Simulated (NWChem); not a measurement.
Molecule: C₃H₅Br; SMILES Br/C=C\C

```xyz
9

C     -0.8710     2.1878     0.0000
C      0.5455     1.7325     0.0000
C      1.0083     0.4818     0.0000
Br    -0.0746    -1.0609     0.0000
H     -1.5711     1.3415     0.0000
H     -1.0785     2.8132    -0.8839
H     -1.0785     2.8132     0.8839
H      1.3194     2.5106     0.0000
H      2.0731     0.2436     0.0000
```
Atoms are numbered in this order, from 1.

Computed with NWChem. Coordinates come from a PBE0/def2-SVP optimisation. Level: PBE0/def2-SVP with SMD (1 M gas to 1 M solution), gas-phase geometry.

For solvent n-hexane:

```
Item                                         Result
-------------------------------------------  ------
solvation free energy (kcal/mol)               -3.8
cavity-dispersion-structure term (kcal/mol)    -2.8
dipole in solution (D)                         1.86
```

**Question.** Estimate the same quantities for solvent water.

**Answer.** 
- solvation free energy (kcal/mol) = -0.2
- cavity-dispersion-structure term (kcal/mol) = 2.1
- dipole in solution (D) = 2.19
